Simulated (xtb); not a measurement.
**doublet C2H4BNS+: GFN1-xTB**

Wanted: an optimisation with harmonic vibrations of doublet C2H4BNS+. 

The calculation is run with xtb 6.7.1.

5 further runs of the same task are left out: 5 set aside as unsound or not needed.

### 1 Starting point

The species is C2H4BNS+ (9 atoms), meant as a doublet with charge +1. As SMILES of the parent species, `S/C=C1/BN1`. Geometry: optimised at GFN2-xTB. This is one conformer, not always the lowest. The run starts from this shape.

Bond lengths: S1–C2 1.798 Å, C2–C3 1.313 Å, C3–B4 1.510 Å, C3–N5 1.410 Å, B4–N5 1.367 Å, S1–H6 1.331 Å, C2–H7 1.075 Å, B4–H8 1.150 Å, N5–H9 1.001 Å. Some angles: S1–C2–C3 122.6°, C2–C3–B4 167.8°, C2–C3–N5 136.5°, B4–C3–N5 55.7°, C3–B4–N5 58.5°, C3–N5–B4 65.8°, S1–C2–H7 114.4°, C3–C2–H7 122.9°, C2–S1–H6 95.6°, C3–B4–H8 157.6°.

### 2 An optimisation with harmonic vibrations at GFN1-xTB

Input file mol.json:

```json
{"schema_name": "qcschema_molecule", "schema_version": 2, "symbols": ["S", "C", "C", "B", "N", "H", "H", "H", "H"], "geometry": [-2.19580507, 2.13697789, 2.99627415, 0.61293267, 1.47848393, 1.2019414, 0.74426863, -0.37546968, -0.44106208, 1.47067936, -2.32207656, -2.3956625, -0.9121519, -2.22961227, -1.40074059, -1.7774197, 4.60851289, 3.21312023, 2.20147424, 2.65676596, 1.66694631, 2.74805863, -3.37726184, -3.8005227, -2.72462602, -2.66362566, -1.07262745], "molecular_charge": 1, "molecular_multiplicity": 2}
```

Command:

```console
$ xtb --ohess tight -v --dipole --gfn1 --parallel 1 -- mol.json > xtb.out 2> xtb.err
```

The log of the run:

```text
* xtb version 6.7.1
[...]
[WARNING] Please study the warnings concerning your input carefully
-1- prog_main_parseArguments: The use of '--gfn1' is discouraged, please use '--gfn 1' next time
########################################################################
[...]
          :  # basis functions                  34          :
[...]
          :  # electrons                        25          :
[...]
          :  Hamiltonian                  GFN1-xTB          :
[...]
          :  net charge                          1          :
          :  unpaired electrons                  0          :
[...]
   *** convergence criteria satisfied after 13 iterations ***
[...]
   *** GEOMETRY OPTIMIZATION CONVERGED AFTER 14 ITERATIONS ***
[...]
   *** convergence criteria satisfied after 3 iterations ***
[...]
         ::                     SUMMARY                     ::
         :::::::::::::::::::::::::::::::::::::::::::::::::::::
         :: total energy             -14.132328779774 Eh    ::
         :: gradient norm              0.000166876138 Eh/a0 ::
         :: HOMO-LUMO gap              3.185006124173 eV    ::
         ::.................................................::
         :: HOMO orbital eigv.       -16.137412059873 eV    ::
         :: LUMO orbital eigv.       -12.952405935701 eV    ::
         ::.................................................::
         :: SCC energy               -14.311444437403 Eh    ::
         :: -> electrostatic           0.114402933867 Eh    ::
         :: repulsion energy           0.182194080245 Eh    ::
         :: dispersion energy         -0.003078422616 Eh    ::
         :: halogen bond corr.         0.000000000000 Eh    ::
         :: add. restraining           0.000000000000 Eh    ::
         :: total charge               1.000000000000 e     ::
         ::.................................................::
[...]
        13        1.0000           -0.5930390             -16.1374 (HOMO)
        14                         -0.4759922             -12.9524 (LUMO)
[...]
     #   Z sym  total        # sym  WBO       # sym  WBO       # sym  WBO
 ---------------------------------------------------------------------------
     1  16 S    2.496 --     2 C    1.373     6 H    0.933
     2   6 C    3.883 --     3 C    1.425     1 S    1.373     7 H    0.965
     3   6 C    3.799 --     2 C    1.425     5 N    1.269     4 B    1.001
     4   5 B    3.170 --     5 N    1.123     3 C    1.001     8 H    0.966
     5   7 N    3.462 --     3 C    1.269     4 B    1.123     9 H    0.865
     6   1 H    0.952 --     1 S    0.933
     7   1 H    0.993 --     2 C    0.965
     8   1 H    0.995 --     4 B    0.966
     9   1 H    0.912 --     5 N    0.865
 ---------------------------------------------------------------------------
[...]
 projected vibrational frequencies (cm⁻¹)
eigval :       -0.00    -0.00     0.00     0.00     0.00     0.00
eigval :      124.33   150.55   299.58   425.72   433.94   624.51
eigval :      653.35   728.60   734.31   747.58   878.54   960.88
eigval :     1018.41  1100.63  1181.39  1299.06  1680.07  2646.56
eigval :     2774.81  3112.76  3489.51
 reduced masses (amu)
   1: 18.15   2: 25.35   3: 21.97   4: 16.47   5: 11.62   6: 12.90   7: 11.14   8: 17.64
   9:  5.27  10:  6.23  11: 14.73  12:  5.08  13:  3.84  14:  3.71  15:  7.19  16:  3.48
[...]
         ::                  THERMODYNAMIC                  ::
         :::::::::::::::::::::::::::::::::::::::::::::::::::::
         :: total free energy         -14.104437443774 Eh   ::
         ::.................................................::
         :: total energy              -14.132328779774 Eh   ::
         :: zero point energy           0.057102501826 Eh   ::
         :: G(RRHO) w/o ZPVE           -0.029211165826 Eh   ::
         :: G(RRHO) contrib.            0.027891336000 Eh   ::
         :::::::::::::::::::::::::::::::::::::::::::::::::::::
[...]
          | TOTAL ENERGY              -14.132328779774 Eh   |
          | TOTAL ENTHALPY            -14.068365994598 Eh   |
          | TOTAL FREE ENERGY         -14.104437443774 Eh   |
          | GRADIENT NORM               0.000166866758 Eh/α |
[...]
```

Standard error:

```text
normal termination of xtb
```

It also wrote vibspectrum:

```text
$vibrational spectrum
#  mode     symmetry     wave number   IR intensity    selection rules
#                         cm**(-1)      (km*mol⁻¹)        IR
     1                      -0.00         0.00000          -
     2                      -0.00         0.00000          -
     3                       0.00         0.00000          -
     4                       0.00         0.00000          -
     5                       0.00         0.00000          -
     6                       0.00         0.00000          -
     7        a            124.33         5.81211         YES
     8        a            150.55         4.51560         YES
     9        a            299.58        80.25224         YES
    10        a            425.72         0.23339         YES
    11        a            433.94         3.66512         YES
    12        a            624.51       221.14116         YES
    13        a            653.35        15.66416         YES
    14        a            728.60         7.59958         YES
    15        a            734.31        17.09956         YES
    16        a            747.58         9.58399         YES
    17        a            878.54        23.09098         YES
    18        a            960.88        31.92937         YES
    19        a           1018.41        48.46160         YES
    20        a           1100.63       197.15138         YES
    21        a           1181.39        82.05077         YES
    22        a           1299.06        20.19000         YES
    23        a           1680.07        42.09163         YES
    24        a           2646.56        17.59721         YES
    25        a           2774.81        12.45634         YES
    26        a           3112.76         6.07981         YES
    27        a           3489.51        73.00671         YES
$end
```

It took 0.33 s on 1 thread of Intel Xeon 6975P-C (Granite Rapids), shared host.

### 3 What came out

Level: GFN1-xTB.

| quantity | value |
| --- | --- |
| total energy at the end | -14.13233 Eh |
| HOMO energy (partly filled) | -16.14 eV |
| LUMO energy | -12.95 eV |
| dispersion energy | -8.08 kJ/mol |
| lowest harmonic wavenumber | 124 cm⁻¹ |
| highest harmonic wavenumber | 3490 cm⁻¹ |
| zero-point energy | 149.9 kJ/mol |

What this shows: At the final geometry: Bond lengths: S1–C2 1.704 Å, C2–C3 1.374 Å, C3–B4 1.496 Å, C3–N5 1.360 Å, B4–N5 1.414 Å, S1–H6 1.326 Å, C2–H7 1.083 Å, B4–H8 1.152 Å, N5–H9 1.008 Å. Some angles: S1–C2–C3 120.9°, C2–C3–B4 167.0°, C2–C3–N5 133.9°, B4–C3–N5 59.1°, C3–B4–N5 55.6°, C3–N5–B4 65.3°, S1–C2–H7 120.1°, C3–C2–H7 119.1°, C2–S1–H6 98.8°, C3–B4–H8 160.3°. All 21 modes are real, so the shape is a minimum at this level.
